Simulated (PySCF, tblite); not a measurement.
# C5H11NO: Lewis adducts, NMR shifts, part 3 of 3

tblite 0.8.0 and PySCF 2.14.0. Atoms count from 0. The steps go on from the part before.

## 17. Lewis adducts: wB97X-D3(BJ)/ma-def2-SVP

This step combines the energies above: geometries from PBE0-D3(BJ)/ma-def2-SVP, zero-point and thermal terms from GFN2-xTB.

What the job is given:

```
{"job": {"kind": "la", "atoms": [2], "partners": ["H-", "CH3-"], "geom": {"xc": "PBE0", "basis": "ma-def2-SVP", "d3": "d3bj", "grid": 1}, "level": {"xc": "wB97X", "basis": "ma-def2-SVP", "d3": "d3bj", "solvents": ["dichloromethane"]}}, "charge": 0, "multiplicity": 1}
C      2.684714     0.460906     0.188922
C      1.246119     0.232051     0.610697
C      0.311928     0.086970    -0.581013
O      0.738988     0.140543    -1.722915
N     -1.020142    -0.100206    -0.319165
C     -1.577520    -0.295156     0.994486
C     -1.923346    -0.315584    -1.423643
H      3.335791     0.549815     1.071120
H      3.050044    -0.367052    -0.434350
H      2.780121     1.377954    -0.409155
H      1.166282    -0.673242     1.237325
H      0.894963     1.064994     1.244140
H     -2.542864     0.230882     1.068442
H     -0.923130     0.105342     1.775452
H     -1.761530    -1.364681     1.210253
H     -2.268072    -1.364757    -1.460234
H     -2.808068     0.334687    -1.326829
H     -1.399783    -0.084611    -2.358079
```

Output (the driver's rows laid out field by field):

```text
Lewis adducts, wB97X-D3(BJ)/ma-def2-SVP // PBE0-D3(BJ)/ma-def2-SVP

row 1
  formula                 C5H12NO
  charge                  -1
  multiplicity            1
  smiles                  CC[C@@H]([O-])N(C)C
  kept                    yes
  pieces                  1
  point_group             C1
  partner                 H-
  start_atom              2
  bound_to                2 C 1.157
  nearest                 2 C 1.157
  parent_bonds_kept       yes
  electronic              112.55
  enthalpy                102.02
  free_energy             68.27
  solution                dichloromethane 15.7
  partner_charge          -0.037

row 2
  formula                 C6H14NO
  charge                  -1
  multiplicity            1
  smiles                  CC[C@@](C)([O-])N(C)C
  kept                    yes
  pieces                  1
  point_group             C1
  partner                 CH3-
  start_atom              2
  bound_to                2 C 1.564
  nearest                 2 C 1.564
  parent_bonds_kept       yes
  electronic              173.22
  enthalpy                159.24
  free_energy             106.8
  solution                dichloromethane 88.14
  partner_charge          -0.128
```

It took 5.9 min on 1 thread of Arm Neoverse V1, shared host; peak memory 0.29 GiB.

Some single points behind these values are not shown above.

Energy given off on binding (kJ/mol, gas phase, 298 K for the thermal columns):

| partner | nearest atom | electronic | enthalpy | free energy |
| --- | --- | --- | --- | --- |
| H- | C2, 1.16 Å | 112.5 | 102.0 | 68.3 |
| CH3- | C2, 1.56 Å | 173.2 | 159.2 | 106.8 |

Enthalpies in a continuum (kJ/mol, same sign): dichloromethane: H- 15.7, CH3- 88.1.

## 18. NMR shifts: GIAO PBE0/pcSseg-1

The job, as its differences from that of step 17:

```diff
@@ -1,2 +1,2 @@
-{"job": {"kind": "la", "atoms": [2], "partners": ["H-", "CH3-"], "geom": {"xc": "PBE0", "basis": "ma-def2-SVP", "d3": "d3bj", "grid": 1}, "level": {"xc": "wB97X", "basis": "ma-def2-SVP", "d3": "d3bj", "solvents": ["dichloromethane"]}}, "charge": 0, "multiplicity": 1}
+{"job": {"kind": "nmr", "xc": "PBE0", "basis": "pcSseg-1", "pop": false}, "charge": 0, "multiplicity": 1}
 C      2.684714     0.460906     0.188922
```

Method: GIAO PBE0/pcSseg-1 NMR shielding, non-relativistic, gas phase.

What it wrote:

```text
coarse grid: 14400 points
cycle   1  E = -326.5225646427  dE =  8.258e-01  |g| = 8.535e-01  |ddm| = 3.560e+00
cycle   2  E = -325.9913807309  dE =  5.312e-01  |g| = 1.837e+00  |ddm| = 2.644e+00
cycle   3  E = -326.6638012400  dE = -6.724e-01  |g| = 1.876e-01  |ddm| = 2.091e+00
cycle   4  E = -326.6709528897  dE = -7.152e-03  |g| = 8.093e-02  |ddm| = 2.081e-01
cycle   5  E = -326.6723469501  dE = -1.394e-03  |g| = 1.967e-02  |ddm| = 6.094e-02
cycle   6  E = -326.6724201434  dE = -7.319e-05  |g| = 6.392e-03  |ddm| = 1.569e-02
cycle   7  E = -326.6724283045  dE = -8.161e-06  |g| = 1.260e-03  |ddm| = 4.868e-03
final grid: 137336 points
cycle   8  E = -326.7234325793  dE = -2.314e-05  |g| = 1.332e-02  |ddm| = 2.922e-02
cycle   9  E = -326.7233482005  dE =  8.438e-05  |g| = 2.483e-02  |ddm| = 2.825e-02
cycle  10  E = -326.7234676629  dE = -1.195e-04  |g| = 3.088e-03  |ddm| = 2.009e-02
cycle  11  E = -326.7234696810  dE = -2.018e-06  |g| = 2.015e-04  |ddm| = 2.266e-03
cycle  12  E = -326.7234696868  dE = -5.845e-09  |g| = 1.251e-04  |ddm| = 3.169e-04
cycle  13  E = -326.7234696902  dE = -3.344e-09  |g| = 2.996e-05  |ddm| = 1.187e-04
cycle  14  E = -326.7234696903  dE = -1.743e-10  |g| = 8.822e-06  |ddm| = 2.490e-05
converged SCF energy = -326.7234696903

GIAO shielding tensors (ppm)
atom      isotropic    diamagn.    paramagn.     s11        s22        s33       span
  0 C      173.768     242.452     -68.684    167.828    171.864    181.612     13.784
  1 C      155.859     253.714     -97.855    147.714    149.504    170.358     22.644
  2 C       11.312     250.036    -238.724    -74.300     20.741     87.496    161.796
  3 O      -87.923     401.957    -489.881   -420.537   -196.773    353.540    774.077
  4 N      148.431     333.428    -184.997     35.740    167.838    241.715    205.976
  5 C      148.498     246.838     -98.340    129.089    134.512    181.892     52.803
  6 C      151.013     244.628     -93.615    124.748    144.524    183.768     59.019
  7 H       30.458      26.905       3.553     25.706     28.228     37.441     11.735
  8 H       29.983      28.437       1.547     25.754     28.017     36.180     10.426
  9 H       30.023      28.343       1.679     25.817     27.943     36.308     10.491
 10 H       29.374      32.927      -3.553     23.896     30.923     33.303      9.408
 11 H       29.158      32.773      -3.616     23.640     30.748     33.085      9.445
 12 H       28.810      30.014      -1.204     24.652     26.820     34.957     10.305
 13 H       28.036      31.762      -3.726     22.967     29.458     31.683      8.716
 14 H       28.634      30.199      -1.565     24.797     25.958     35.147     10.350
 15 H       29.165      28.944       0.221     24.569     26.870     36.055     11.485
 16 H       29.343      29.006       0.338     24.717     27.406     35.908     11.191
 17 H       26.543      29.987      -3.444     21.075     27.348     31.206     10.131
```

Run time: 18 s. Hardware: 1 thread of Arm Neoverse V1, shared host; peak memory 0.99 GiB.

No reference compound was run at this level, so shieldings alone are listed. Atoms listed in one row are averaged.

| atoms | environment | σ (ppm) |
| --- | --- | --- |
| C2 | amide carbonyl carbon | 11.3 |
| C5 | methyl carbon bonded to N | 148.5 |
| C6 | methyl carbon bonded to N | 151.0 |
| C1 | sp3 CH2 α to a carbonyl | 155.9 |
| C0 | methyl carbon | 173.8 |
| H15, H16, H17 | hydrogen on a methyl carbon bonded to N | 28.35 |
| H12, H13, H14 | hydrogen on a methyl carbon bonded to N | 28.49 |
| H10, H11 | hydrogen on an sp3 CH2 α to a carbonyl | 29.27 |
| H7, H8, H9 | hydrogen on a methyl carbon | 30.15 |
| O3 | amide-type carbonyl oxygen | -87.9 |
| N4 | amide-type nitrogen | 148.4 |

## 19. NMR shifts (C₅H₁₂NO−): GIAO PBE0/pcSseg-1

What the job is given:

```
{"job": {"kind": "nmr", "xc": "PBE0", "basis": "pcSseg-1", "pop": false}, "charge": -1, "multiplicity": 1}
C      2.602572     0.860462     0.175840
C      1.399203    -0.035865     0.407534
C      0.248884     0.317888    -0.576416
O      0.596390     0.211752    -1.830066
N     -0.945015    -0.561474    -0.191942
C     -1.628943    -0.134675     0.988289
C     -1.850007    -0.730671    -1.289981
H      3.472960     0.573395     0.792437
H      2.879478     0.810993    -0.889065
H      2.360307     1.913899     0.405181
H      1.659444    -1.089364     0.204109
H      1.077608     0.028099     1.464645
H     -2.156877     0.847202     0.859534
H     -0.930492    -0.013569     1.830658
H     -2.391700    -0.875817     1.293862
H     -2.532443    -1.583131    -1.108444
H     -2.486202     0.173715    -1.475509
H     -1.250082    -0.900289    -2.196225
H     -0.093025     1.382227    -0.276632
```

Level: GIAO PBE0/pcSseg-1 NMR shielding, non-relativistic, gas phase.

What it wrote:

```text
coarse grid: 15024 points
cycle   1  E = -327.0165690075  dE =  6.417e-01  |g| = 9.896e-01  |ddm| = 3.626e+00
cycle   2  E = -323.2018587614  dE =  3.815e+00  |g| = 3.203e+00  |ddm| = 1.670e+01
cycle   3  E = -327.1736226726  dE = -3.972e+00  |g| = 4.898e-01  |ddm| = 1.660e+01
cycle   4  E = -327.2268522378  dE = -5.323e-02  |g| = 2.150e-01  |ddm| = 7.699e-01
cycle   5  E = -327.2375163079  dE = -1.066e-02  |g| = 6.257e-02  |ddm| = 2.918e-01
cycle   6  E = -327.2380810372  dE = -5.647e-04  |g| = 3.233e-02  |ddm| = 8.622e-02
cycle   7  E = -327.2382899369  dE = -2.089e-04  |g| = 4.072e-03  |ddm| = 3.608e-02
cycle   8  E = -327.2382937486  dE = -3.812e-06  |g| = 1.119e-03  |ddm| = 5.852e-03
final grid: 142704 points
cycle   9  E = -327.2898146093  dE = -3.172e-05  |g| = 1.198e-02  |ddm| = 3.021e-02
cycle  10  E = -327.2897702123  dE =  4.440e-05  |g| = 1.926e-02  |ddm| = 3.083e-02
cycle  11  E = -327.2898441996  dE = -7.399e-05  |g| = 2.441e-03  |ddm| = 2.233e-02
cycle  12  E = -327.2898454359  dE = -1.236e-06  |g| = 1.568e-04  |ddm| = 3.055e-03
cycle  13  E = -327.2898454409  dE = -5.060e-09  |g| = 7.464e-05  |ddm| = 2.856e-04
cycle  14  E = -327.2898454421  dE = -1.221e-09  |g| = 2.461e-05  |ddm| = 9.515e-05
cycle  15  E = -327.2898454423  dE = -1.580e-10  |g| = 2.976e-06  |ddm| = 3.777e-05
converged SCF energy = -327.2898454423

GIAO shielding tensors (ppm)
atom      isotropic    diamagn.    paramagn.     s11        s22        s33       span
  0 C      169.905     245.557     -75.652    160.492    166.861    182.363     21.871
  1 C      148.760     249.282    -100.522    128.069    148.982    169.230     41.161
  2 C       79.867     236.142    -156.275     51.880     75.763    111.959     60.078
  3 O      196.154     399.098    -202.945     33.381    217.044    338.036    304.654
  4 N      197.431     325.405    -127.974    159.705    175.926    256.663     96.958
  5 C      141.569     245.588    -104.019    111.736    131.011    181.962     70.227
  6 C      142.992     244.357    -101.365    113.101    139.071    176.804     63.702
  7 H       31.047      28.496       2.551     26.794     28.619     37.729     10.936
  8 H       29.364      29.446      -0.082     24.421     29.467     34.204      9.783
  9 H       30.967      30.045       0.922     26.613     29.031     37.255     10.642
 10 H       31.195      32.660      -1.466     26.899     31.416     35.269      8.371
 11 H       29.797      33.689      -3.893     24.228     32.188     32.975      8.748
 12 H       29.956      30.343      -0.387     26.548     27.459     35.860      9.311
 13 H       28.946      31.835      -2.889     23.362     29.067     34.410     11.049
 14 H       29.312      30.273      -0.961     25.241     26.600     36.094     10.853
 15 H       30.167      29.831       0.337     25.255     28.684     36.563     11.308
 16 H       30.528      29.695       0.832     26.547     27.871     37.165     10.619
 17 H       26.478      30.368      -3.890     20.466     27.904     31.064     10.598
 18 H       26.891      30.998      -4.107     23.917     26.358     30.398      6.481
```

Wall time 20 s (1 thread of Arm Neoverse V1, shared host); peak memory 1.1 GiB.

No reference compound was run at this level, so shieldings alone are listed. Atoms listed in one row are averaged.

| atoms | environment | σ (ppm) |
| --- | --- | --- |
| C2 | carbon bonded to C, N, O, H | 79.9 |
| C5, C6 | carbon bonded to N, 3 H | 142.3 |
| C1 | carbon bonded to 2 C, 2 H | 148.8 |
| C0 | carbon bonded to C, 3 H | 169.9 |
| H18 | hydrogen on a carbon bonded to C, N, O | 26.89 |
| H12, H13, H14, H15, H16, H17 | hydrogen on a carbon bonded to N | 29.23 |
| H11 | hydrogen on a carbon bonded to 2 C | 29.80 |
| H7, H8, H9 | hydrogen on a carbon bonded to C | 30.46 |
| H10 | hydrogen on a carbon bonded to 2 C | 31.19 |
| O3 | oxygen bonded to C | 196.2 |
| N4 | nitrogen bonded to 3 C | 197.4 |

## 20. NMR shifts (C6H14NO−): GIAO PBE0/pcSseg-1

What the job is given:

```
{"job": {"kind": "nmr", "xc": "PBE0", "basis": "pcSseg-1", "pop": false}, "charge": -1, "multiplicity": 1}
C      2.713413     0.571037     0.066460
C      1.350724     0.007497     0.432491
C      0.273353     0.311888    -0.660833
O      0.657999    -0.089415    -1.849797
N     -0.986461    -0.456501    -0.193946
C     -1.672926     0.004555     0.970756
C     -1.884303    -0.748997    -1.267305
H      3.512756     0.192606     0.728091
H      2.936490     0.284026    -0.973684
H      2.733923     1.673165     0.122060
H      1.402303    -1.093081     0.478298
H      1.051984     0.362872     1.437550
H     -2.307774     0.912937     0.799102
H     -0.966804     0.248506     1.779132
H     -2.353620    -0.779970     1.359467
H     -2.516906    -1.627062    -1.027407
H     -2.582082     0.094617    -1.512020
H     -1.267626    -0.954160    -2.156287
C     -0.068089     1.837733    -0.655225
H      0.800433     2.391220    -1.043966
H     -0.905360     2.011536    -1.350983
H     -0.337030     2.255647     0.333482
```

With the program's defaults for keys left out, this is: GIAO PBE0/pcSseg-1 NMR shielding, non-relativistic, gas phase.

What it wrote:

```text
coarse grid: 17344 points
cycle   1  E = -366.2521024115  dE =  7.073e-01  |g| = 1.022e+00  |ddm| = 3.922e+00
cycle   2  E = -362.1723563328  dE =  4.080e+00  |g| = 3.256e+00  |ddm| = 1.787e+01
cycle   3  E = -366.4054919172  dE = -4.233e+00  |g| = 5.779e-01  |ddm| = 1.780e+01
cycle   4  E = -366.4803818982  dE = -7.489e-02  |g| = 2.072e-01  |ddm| = 7.878e-01
cycle   5  E = -366.4904596596  dE = -1.008e-02  |g| = 7.152e-02  |ddm| = 3.469e-01
cycle   6  E = -366.4911962479  dE = -7.366e-04  |g| = 3.662e-02  |ddm| = 1.068e-01
cycle   7  E = -366.4914646210  dE = -2.684e-04  |g| = 4.636e-03  |ddm| = 4.325e-02
cycle   8  E = -366.4914695032  dE = -4.882e-06  |g| = 1.328e-03  |ddm| = 7.060e-03
final grid: 164656 points
cycle   9  E = -366.5509481083  dE = -6.312e-05  |g| = 1.340e-02  |ddm| = 4.140e-02
cycle  10  E = -366.5508935068  dE =  5.460e-05  |g| = 2.135e-02  |ddm| = 3.681e-02
cycle  11  E = -366.5509861710  dE = -9.266e-05  |g| = 2.685e-03  |ddm| = 2.625e-02
cycle  12  E = -366.5509876332  dE = -1.462e-06  |g| = 2.714e-04  |ddm| = 3.702e-03
cycle  13  E = -366.5509876484  dE = -1.525e-08  |g| = 1.094e-04  |ddm| = 4.905e-04
cycle  14  E = -366.5509876510  dE = -2.523e-09  |g| = 3.820e-05  |ddm| = 1.603e-04
cycle  15  E = -366.5509876513  dE = -3.523e-10  |g| = 5.147e-06  |ddm| = 5.308e-05
converged SCF energy = -366.5509876513

GIAO shielding tensors (ppm)
atom      isotropic    diamagn.    paramagn.     s11        s22        s33       span
  0 C      171.613     245.377     -73.764    161.922    168.432    184.486     22.564
  1 C      146.389     248.393    -102.004    118.578    150.386    170.203     51.625
  2 C       92.210     232.719    -140.508     61.925     88.688    126.017     64.092
  3 O      220.814     398.815    -178.002     86.457    247.370    328.613    242.156
  4 N      195.565     325.955    -130.390    158.133    170.072    258.490    100.356
  5 C      142.070     245.424    -103.355    113.966    132.502    179.740     65.775
  6 C      145.980     244.566     -98.586    116.210    140.734    180.998     64.787
  7 H       31.106      28.668       2.439     26.599     28.527     38.194     11.595
  8 H       29.025      29.953      -0.928     24.047     29.621     33.407      9.360
  9 H       30.925      30.345       0.580     26.084     30.163     36.528     10.445
 10 H       30.980      32.896      -1.916     26.199     31.726     35.015      8.817
 11 H       29.252      33.566      -4.313     24.058     31.265     32.434      8.375
 12 H       29.580      30.546      -0.966     25.004     28.478     35.260     10.256
 13 H       28.454      32.086      -3.632     23.452     28.366     33.543     10.091
 14 H       29.047      30.276      -1.229     24.539     26.199     36.404     11.865
 15 H       30.169      29.963       0.205     24.729     28.667     37.110     12.380
 16 H       30.124      30.057       0.066     24.846     28.962     36.563     11.718
 17 H       25.941      30.818      -4.877     19.712     28.169     29.942     10.229
 18 C      166.812     250.974     -84.162    145.646    165.038    189.750     44.104
 19 H       30.981      32.456      -1.475     27.455     30.853     34.635      7.180
 20 H       30.876      32.423      -1.546     26.953     31.023     34.653      7.701
 21 H       30.595      32.765      -2.170     26.129     29.003     36.652     10.523
```

Run time: 31 s. Hardware: 1 thread of Arm Neoverse V1, shared host; peak memory 1.1 GiB.

No reference compound was run at this level, so shieldings alone are listed. Atoms listed in one row are averaged.

| atoms | environment | σ (ppm) |
| --- | --- | --- |
| C2 | carbon bonded to 2 C, N, O | 92.2 |
| C5, C6 | carbon bonded to N, 3 H | 144.0 |
| C1 | carbon bonded to 2 C, 2 H | 146.4 |
| C18 | carbon bonded to C, 3 H | 166.8 |
| C0 | carbon bonded to C, 3 H | 171.6 |
| H12, H13, H14, H15, H16, H17 | hydrogen on a carbon bonded to N | 28.89 |
| H11 | hydrogen on a carbon bonded to 2 C | 29.25 |
| H7, H8, H9 | hydrogen on a carbon bonded to C | 30.35 |
| H19, H20, H21 | hydrogen on a carbon bonded to C | 30.82 |
| H10 | hydrogen on a carbon bonded to 2 C | 30.98 |
| O3 | oxygen bonded to C | 220.8 |
| N4 | nitrogen bonded to 3 C | 195.6 |

## 21. Spectra of the species

What the job is given:

```
{"job": {"kind": "la", "atoms": [2], "partners": ["H-", "CH3-"], "geom": {"xc": "PBE0", "basis": "ma-def2-SVP", "d3": "d3bj", "grid": 1}, "level": {"xc": "wB97X", "basis": "ma-def2-SVP", "d3": "d3bj", "solvents": ["dichloromethane"]}, "spectra": true}, "charge": 0, "multiplicity": 1}
C      2.684714     0.460906     0.188922
C      1.246119     0.232051     0.610697
C      0.311928     0.086970    -0.581013
O      0.738988     0.140543    -1.722915
N     -1.020142    -0.100206    -0.319165
C     -1.577520    -0.295156     0.994486
C     -1.923346    -0.315584    -1.423643
H      3.335791     0.549815     1.071120
H      3.050044    -0.367052    -0.434350
H      2.780121     1.377954    -0.409155
H      1.166282    -0.673242     1.237325
H      0.894963     1.064994     1.244140
H     -2.542864     0.230882     1.068442
H     -0.923130     0.105342     1.775452
H     -1.761530    -1.364681     1.210253
H     -2.268072    -1.364757    -1.460234
H     -2.808068     0.334687    -1.326829
H     -1.399783    -0.084611    -2.358079
```

What it wrote:

```text
nmr CCC(=O)N(C)C +0: GIAO PBE0/pcSseg-1 NMR shielding, non-relativistic, gas phase
nmr CC[C@@H]([O-])N(C)C -1: GIAO PBE0/pcSseg-1 NMR shielding, non-relativistic, gas phase
nmr CC[C@@](C)([O-])N(C)C -1: GIAO PBE0/pcSseg-1 NMR shielding, non-relativistic, gas phase
```

Wall time 70 s (1 thread of Arm Neoverse V1, shared host); peak memory 1.1 GiB.

This step only lists the spectra that were run on the species above.

## 22. What came out

This closing draws on all 3 parts.

```
                                                              quantity                                                                                       value
                             strongest single infrared mode (GFN2-xTB)                                                                       1724 cm⁻¹, 509 km/mol
                                          zero-point energy (GFN2-xTB)                                                                               97.3 kcal/mol
                                                           point group                                                                                          C1
                                  rotational constants (main isotopes)                                                                        4.72, 1.83, 1.36 GHz
                 binding enthalpy (−ΔH), H- (wB97X-D3(BJ)/ma-def2-SVP)                                                                                102.0 kJ/mol
               binding enthalpy (−ΔH), CH3- (wB97X-D3(BJ)/ma-def2-SVP)                                                                                159.2 kJ/mol
shieldings of C, H (PBE0/pcSseg-1, a mean where the table joins atoms)  C2 11.3, C5 148.5, C6 151.0, C1 155.9, C0 173.8, H15 28.4, H12 28.5, H10 29.3 ppm and more
```

What this shows: No mode is imaginary among the 48: a minimum at this level. The strongest single mode, at 1724 cm⁻¹, moves mainly C2 and O3. GFN2-xTB is a fitted tight-binding method: band positions and strengths are rough. Its intensities can rank the bands wrongly. The optimisation took 6 steps and gained 0.051 eV; among the close pairs (by a distance rule), C5–H12 changed most, from 1.088 to 1.102 Å (PBE0/ma-def2-SVP). At wB97X-D3(BJ)/ma-def2-SVP the binding enthalpy (−ΔH) runs from 102.0 kJ/mol (H-) to 159.2 kJ/mol (CH3-). At PBE0/pcSseg-1: The widest tensor belongs to O3: span 774 ppm, with a paramagnetic part of -490 ppm.
